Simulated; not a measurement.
# CHBrLi+: an energy map over bond length C2–H4 and angle H4–C2–Br3

How does the energy of CHBrLi, SMILES [Li][CH+]Br, charge +1 change over two coordinates at once? A grid of runs gives the map.

The runs use an electronic-structure code; RKS r2SCAN-D4/def2-TZVP.

## (1) The starting structure

SMILES `[Li][CH+]Br`, 4 atoms, charge 1, spin multiplicity 1.

Atoms are counted from 1 here; the program's logs count them from 0.

Bond lengths: Li1–C2 2.091 Å, C2–Br3 1.812 Å, C2–H4 1.118 Å. Angles: Li1–C2–Br3 124.1°, Li1–C2–H4 129.7°, Br3–C2–H4 106.2°.

Geometry (Å):

```tsv
atom	x (Å)	y (Å)	z (Å)
Li1	1.30479	-0.87815	1.20812
C2	-0.12772	-0.06467	-0.07889
Br3	-0.17844	1.67840	-0.57305
H4	-0.98785	-0.55995	-0.59400
```

## (2) Geometry optimisation

File input.yaml:

```yaml
crystal:
  periodic: [false, false, false]
  atoms:
    - { symbol: Li, position_ang: [1.304789, -0.878149, 1.208121] }
    - { symbol: C, position_ang: [-0.127717, -0.064669, -0.078891] }
    - { symbol: Br, position_ang: [-0.17844, 1.678402, -0.573047] }
    - { symbol: H, position_ang: [-0.987852, -0.559945, -0.594003] }
total_charge: 1
basis:
  gaussian: { orbitals: def2-TZVP }
hamiltonian:
  xc: r2scan
  dispersion: d4
output:
  forces: true
relax:
  f_tol: 0.003
  max_steps: 120
```

Run with:

```
$ dft run input.yaml --threads 1 --pin off --max-ram 2560MiB --backend cpu --events-out ev --progress --plain --runs-dir out
```

What it wrote, cut to the lines that bear on the results:

```text
Warning: RAYON_NUM_THREADS=1 ignored (pool sized by the plan → 1); use --threads N
[...]
Functional definition: r2SCAN
[...]
729 factors; their error is unknown
[...]
mean field -71294.74518709 eV, -2620.0335603118 hartree, gradient 2.2e-5 eV, S^2 0.000000; 0 other end points of the search recorded, 0 dependent functions left out
[...]
reference -71294.74519617 eV, -2620.0335606452 hartree; 22, 22 occupied and 77, 77 virtual orbitals, 729 factors
relax step   1: F+E_penalty+E_count = -71294.75548097 eV  Δ(F+E_penalty+E_count) = +0.000e0 eV  max|allowed force component| = 4.504e-1 eV/Å  Δτ_max = 0.0000 Å  (26 SCF iters, accepted)
[...]
relax step   4: F+E_penalty+E_count = -71294.76229037 eV  Δ(F+E_penalty+E_count) = +8.855e-5 eV  max|allowed force component| = 2.654e-2 eV/Å  Δτ_max = 0.0075 Å  (33 SCF iters, rejected (line search))
[...]
relax step   5: F+E_penalty+E_count = -71294.76240987 eV  Δ(F+E_penalty+E_count) = -3.094e-5 eV  max|allowed force component| = 2.981e-4 eV/Å  Δτ_max = 0.0019 Å  (32 SCF iters, accepted)
729 factors; their error is unknown
[...]
mean field -71294.75212854 eV, -2620.0338154052 hartree, gradient 9.7e-6 eV, S^2 0.000000; 1 other end points of the search recorded, 0 dependent functions left out
[...]
reference -71294.75213770 eV, -2620.0338157418 hartree; 22, 22 occupied and 77, 77 virtual orbitals, 729 factors
Total energy: -71294.76241903 eV, -2620.0341935736 hartree
Atom 0 at     1.310477    -0.871830     1.210692 Å, force     0.000054    -0.000217     0.000046 eV/Å
Atom 1 at    -0.137233    -0.072294    -0.083981 Å, force    -0.000182     0.000298    -0.000031 eV/Å
Atom 2 at    -0.176279     1.666391    -0.568288 Å, force    -0.000082    -0.000050    -0.000095 eV/Å
Atom 3 at    -0.986185    -0.546628    -0.596243 Å, force     0.000210    -0.000031     0.000080 eV/Å
Dipole moment:     0.907597    -1.507704     1.075078 e Å
```

Run time: 25 s. Hardware: 1 thread of Arm Neoverse V2, shared host; peak memory 0.16 GiB.

Relaxation path:

```tsv
step	energy from step 1 (eV)	largest force component (eV/Å)
1	0.0000	0.4504
2	-0.0062	0.1705
3	-0.0069	0.0239
4	-0.0068	0.0265
5	-0.0069	0.0003
```

Distances of close pairs at the start and the end, largest changes first:

```tsv
bond	before (Å)	after (Å)	change (Å)
C2–H4	1.118	1.099	-0.019
Li1–C2	2.091	2.100	+0.010
C2–Br3	1.812	1.805	-0.007
```

## (3) Plan of the scan

- bond length C2–H4: 15 values from 0.967 to 1.374 Å
- angle H4–C2–Br3: 15 values from 80.9 to 130.9 °

Nothing else is relaxed (all other coordinates rigid). Energies count from the relaxed molecule at the same level. Points are written as (first, second).

Of the runs on the grid, 3 are shown in the steps below; the others differ only in the two coordinates.

## (4) Point (1.171 Å, 95.2°)

File input.yaml:

```yaml
crystal:
  periodic: [false, false, false]
  atoms:
    - { symbol: Li, position_ang: [1.310477, -0.87183, 1.210692] }
    - { symbol: C, position_ang: [-0.137233, -0.072294, -0.083981] }
    - { symbol: Br, position_ang: [-0.176279, 1.666391, -0.568288] }
    - { symbol: H, position_ang: [-1.078659, -0.37793, -0.709716] }
total_charge: 1
basis:
  gaussian: { orbitals: def2-TZVP }
hamiltonian:
  xc: r2scan
  dispersion: d4
output:
  forces: true
```

Run with:

```
$ dft run input.yaml --threads 1 --pin off --max-ram 2560MiB --backend cpu --events-out ev --progress --plain --runs-dir out
```

What it wrote, cut to the lines that bear on the results:

```text
Warning: RAYON_NUM_THREADS=1 ignored (pool sized by the plan → 1); use --threads N
[...]
[... 1 set-up line as earlier in the session ...]
[...]
729 factors; their error is unknown
[...]
mean field -71294.56975998 eV, -2620.0271134841 hartree, gradient 7.1e-6 eV, S^2 0.000000; 0 other end points of the search recorded, 0 dependent functions left out
[...]
reference -71294.56976923 eV, -2620.0271138241 hartree; 22, 22 occupied and 77, 77 virtual orbitals, 729 factors
Total energy: -71294.58002845 eV, -2620.0274908437 hartree
Atom 0 at     1.310477    -0.871830     1.210692 Å, force    -0.032588    -0.051290    -0.011054 eV/Å
Atom 1 at    -0.137233    -0.072294    -0.083981 Å, force    -2.040978    -0.207897    -1.475418 eV/Å
Atom 2 at    -0.176279     1.666391    -0.568288 Å, force     0.474459     0.754120     0.158267 eV/Å
Atom 3 at    -1.078659    -0.377930    -0.709716 Å, force     1.599107    -0.494933     1.328206 eV/Å
Dipole moment:     0.918600    -1.491526     1.079093 e Å
```

Wall time 3.9 s (1 thread of Arm Neoverse V2, shared host); peak memory 0.12 GiB.

Energy on the map's scale: 18 kJ/mol.

## (5) Point (0.967 Å, 130.9°)

Edit input.yaml of step 4 so:

```diff
@@ -6,3 +6,3 @@
     - { symbol: Br, position_ang: [-0.176279, 1.666391, -0.568288] }
-    - { symbol: H, position_ang: [-1.078659, -0.37793, -0.709716] }
+    - { symbol: H, position_ang: [-0.715022, -0.809562, -0.324158] }
 total_charge: 1
```

Run with:

```
$ dft run input.yaml --threads 1 --pin off --max-ram 2560MiB --backend cpu --events-out ev --progress --plain --runs-dir out
```

What it wrote, cut to the lines that bear on the results:

```text
Warning: RAYON_NUM_THREADS=1 ignored (pool sized by the plan → 1); use --threads N
[...]
[... 1 set-up line as earlier in the session ...]
[...]
729 factors; their error is unknown
[...]
mean field -71293.89784787 eV, -2620.0024211694 hartree, gradient 2.4e-5 eV, S^2 0.000000; 1 other end points of the search recorded, 0 dependent functions left out
[...]
reference -71293.89785689 eV, -2620.0024215012 hartree; 22, 22 occupied and 77, 77 virtual orbitals, 729 factors
Total energy: -71293.90821120 eV, -2620.0028020151 hartree
Atom 0 at     1.310477    -0.871830     1.210692 Å, force     0.155256     0.123667     0.083979 eV/Å
Atom 1 at    -0.137233    -0.072294    -0.083981 Å, force     5.457736     4.444627     2.928337 eV/Å
Atom 2 at    -0.176279     1.666391    -0.568288 Å, force    -0.738695    -1.175645    -0.246136 eV/Å
Atom 3 at    -0.715022    -0.809562    -0.324158 Å, force    -4.874297    -3.392648    -2.766179 eV/Å
Dipole moment:     0.905677    -1.537696     1.081486 e Å
```

Wall time 4.5 s (1 thread of Arm Neoverse V2, shared host); peak memory 0.12 GiB.

That is 82 kJ/mol from the zero.

## (6) Grid point (1.112 Å, 105.9°)

Edit input.yaml of step 5 so:

```diff
@@ -6,3 +6,3 @@
     - { symbol: Br, position_ang: [-0.176279, 1.666391, -0.568288] }
-    - { symbol: H, position_ang: [-0.715022, -0.809562, -0.324158] }
+    - { symbol: H, position_ang: [-0.996093, -0.552245, -0.602201] }
 total_charge: 1
```

Run with:

```
$ dft run input.yaml --threads 1 --pin off --max-ram 2560MiB --backend cpu --events-out ev --progress --plain --runs-dir out
```

What it wrote, cut to the lines that bear on the results:

```text
Warning: RAYON_NUM_THREADS=1 ignored (pool sized by the plan → 1); use --threads N
[...]
[... 1 set-up line as earlier in the session ...]
[...]
729 factors; their error is unknown
[...]
mean field -71294.74957861 eV, -2620.0337216969 hartree, gradient 2.2e-5 eV, S^2 0.000000; 0 other end points of the search recorded, 0 dependent functions left out
[...]
reference -71294.74958777 eV, -2620.0337220336 hartree; 22, 22 occupied and 77, 77 virtual orbitals, 729 factors
Total energy: -71294.75986779 eV, -2620.0340998174 hartree
Atom 0 at     1.310477    -0.871830     1.210692 Å, force    -0.000663    -0.002002    -0.000025 eV/Å
Atom 1 at    -0.137233    -0.072294    -0.083981 Å, force    -0.300334    -0.168064    -0.180973 eV/Å
Atom 2 at    -0.176279     1.666391    -0.568288 Å, force    -0.001776     0.001325    -0.001726 eV/Å
Atom 3 at    -0.996093    -0.552245    -0.602201 Å, force     0.302774     0.168741     0.182723 eV/Å
Dipole moment:     0.907976    -1.507714     1.075365 e Å
```

It took 3.9 s on 1 thread of Arm Neoverse V2, shared host; peak memory 0.12 GiB.

That is 0.25 kJ/mol from the zero.

## (7) All points together

225 points were computed. Energies in kJ/mol, from the relaxed molecule at the same level:

```tsv
angle H4–C2–Br3 (°) ↓, bond length C2–H4 (Å) →	0.967	0.996	1.025	1.054	1.083	1.112	1.142	1.171	1.200	1.229	1.258	1.287	1.316	1.345	1.374
130.9	82	68	58	51	49	48	51	55	61	68	77	86	96	106	117
127.3	70	56	46	39	36	36	39	43	49	56	64	74	84	94	105
123.8	60	45	35	29	26	26	28	33	38	46	54	63	73	84	95
120.2	51	37	26	20	17	17	19	24	29	37	45	54	64	75	86
116.6	44	30	19	13	10	10	12	16	22	30	38	47	57	68	79
113.0	39	24	14	8	5	5	7	11	17	24	33	42	52	63	74
109.5	36	21	11	5	2	1	4	8	14	21	30	39	49	60	71
105.9	35	20	10	3	0	0	3	7	13	20	29	38	48	59	70
102.3	36	21	11	5	2	1	4	8	14	21	30	39	49	60	72
98.8	39	24	14	8	5	5	7	12	18	25	33	43	53	64	75
95.2	45	30	20	14	11	11	13	18	24	31	40	49	59	70	81
91.6	54	39	29	23	20	20	22	26	32	40	48	58	68	79	90
88.0	65	50	40	34	31	31	34	38	44	51	60	69	80	91	102
84.5	79	64	54	48	45	45	48	52	58	66	74	84	94	105	116
80.9	96	82	72	66	63	63	65	70	76	83	92	101	111	122	134
```

On the same grid, largest force on an atom (eV/Å):

| angle H4–C2–Br3 (°) ↓, bond length C2–H4 (Å) → | 0.967 | 0.996 | 1.025 | 1.054 | 1.083 | 1.112 | 1.142 | 1.171 | 1.200 | 1.229 | 1.258 | 1.287 | 1.316 | 1.345 | 1.374 |
| --- | --- | --- | --- | --- | --- | --- | --- | --- | --- | --- | --- | --- | --- | --- | --- |
| 130.9 | 7.6 | 5.9 | 4.5 | 3.3 | 2.5 | 2.0 | 2.2 | 2.6 | 3.0 | 3.3 | 3.6 | 3.8 | 4.0 | 4.1 | 4.2 |
| 127.3 | 7.5 | 5.7 | 4.3 | 3.1 | 2.2 | 1.7 | 2.0 | 2.4 | 2.8 | 3.2 | 3.5 | 3.7 | 3.9 | 4.1 | 4.2 |
| 123.8 | 7.3 | 5.5 | 4.0 | 2.9 | 1.9 | 1.5 | 1.9 | 2.3 | 2.7 | 3.1 | 3.4 | 3.7 | 3.9 | 4.0 | 4.1 |
| 120.2 | 7.1 | 5.3 | 3.8 | 2.6 | 1.6 | 1.3 | 1.7 | 2.2 | 2.6 | 3.0 | 3.3 | 3.6 | 3.8 | 4.0 | 4.1 |
| 116.6 | 6.9 | 5.1 | 3.6 | 2.3 | 1.3 | 1.0 | 1.5 | 2.0 | 2.5 | 2.9 | 3.3 | 3.6 | 3.8 | 4.0 | 4.1 |
| 113.0 | 6.7 | 4.9 | 3.4 | 2.1 | 1.0 | 0.7 | 1.3 | 1.9 | 2.4 | 2.9 | 3.2 | 3.5 | 3.8 | 3.9 | 4.1 |
| 109.5 | 6.4 | 4.7 | 3.1 | 1.8 | 0.8 | 0.5 | 1.2 | 1.9 | 2.4 | 2.8 | 3.2 | 3.5 | 3.7 | 3.9 | 4.1 |
| 105.9 | 6.3 | 4.5 | 2.9 | 1.6 | 0.5 | 0.4 | 1.2 | 1.8 | 2.4 | 2.8 | 3.2 | 3.5 | 3.7 | 3.9 | 4.1 |
| 102.3 | 6.3 | 4.5 | 2.9 | 1.7 | 0.6 | 0.6 | 1.4 | 2.1 | 2.6 | 3.0 | 3.4 | 3.7 | 3.9 | 4.1 | 4.2 |
| 98.8 | 6.3 | 4.5 | 3.0 | 1.8 | 0.9 | 0.9 | 1.7 | 2.3 | 2.8 | 3.3 | 3.6 | 3.9 | 4.2 | 4.3 | 4.5 |
| 95.2 | 6.3 | 4.6 | 3.1 | 2.0 | 1.2 | 1.2 | 1.9 | 2.5 | 3.1 | 3.5 | 3.9 | 4.2 | 4.4 | 4.6 | 4.7 |
| 91.6 | 6.4 | 4.7 | 3.3 | 2.2 | 1.6 | 1.6 | 2.1 | 2.7 | 3.3 | 3.7 | 4.1 | 4.4 | 4.6 | 4.8 | 4.9 |
| 88.0 | 6.6 | 4.9 | 3.6 | 2.6 | 2.0 | 2.0 | 2.3 | 2.9 | 3.5 | 3.9 | 4.3 | 4.6 | 4.8 | 5.0 | 5.1 |
| 84.5 | 6.7 | 5.1 | 3.8 | 2.9 | 2.5 | 2.4 | 2.6 | 3.1 | 3.6 | 4.0 | 4.4 | 4.7 | 4.9 | 5.1 | 5.3 |
| 80.9 | 6.9 | 5.4 | 4.2 | 3.4 | 3.0 | 2.9 | 3.0 | 3.3 | 3.7 | 4.1 | 4.5 | 4.8 | 5.0 | 5.2 | 5.3 |

## (8) Outcome

| quantity | value |
| --- | --- |
| lowest point | (1.112 Å, 105.9°), 0.25 kJ/mol |
| highest computed point | (1.374 Å, 80.9°), 133 kJ/mol above the lowest |
| largest force on an atom (eV/Å) | 0.4 at (1.112 Å, 105.9°) to 7.6 at (0.967 Å, 130.9°); 0.4 at the lowest point |
| time for the whole task | 15 min on 1 thread, shared host |

In words: The lowest computed point is at (1.112 Å, 105.9°), 0.25 kJ/mol from the relaxed molecule at the same level. The grid is coarse, so the lowest point of the scanned range may lie between grid points; coordinates that were held can hide deeper minima. The grid shows no well of another kind. The highest computed point, (1.374 Å, 80.9°), lies 133 kJ/mol above the lowest. Round the minimum the two coordinates are nearly uncoupled.
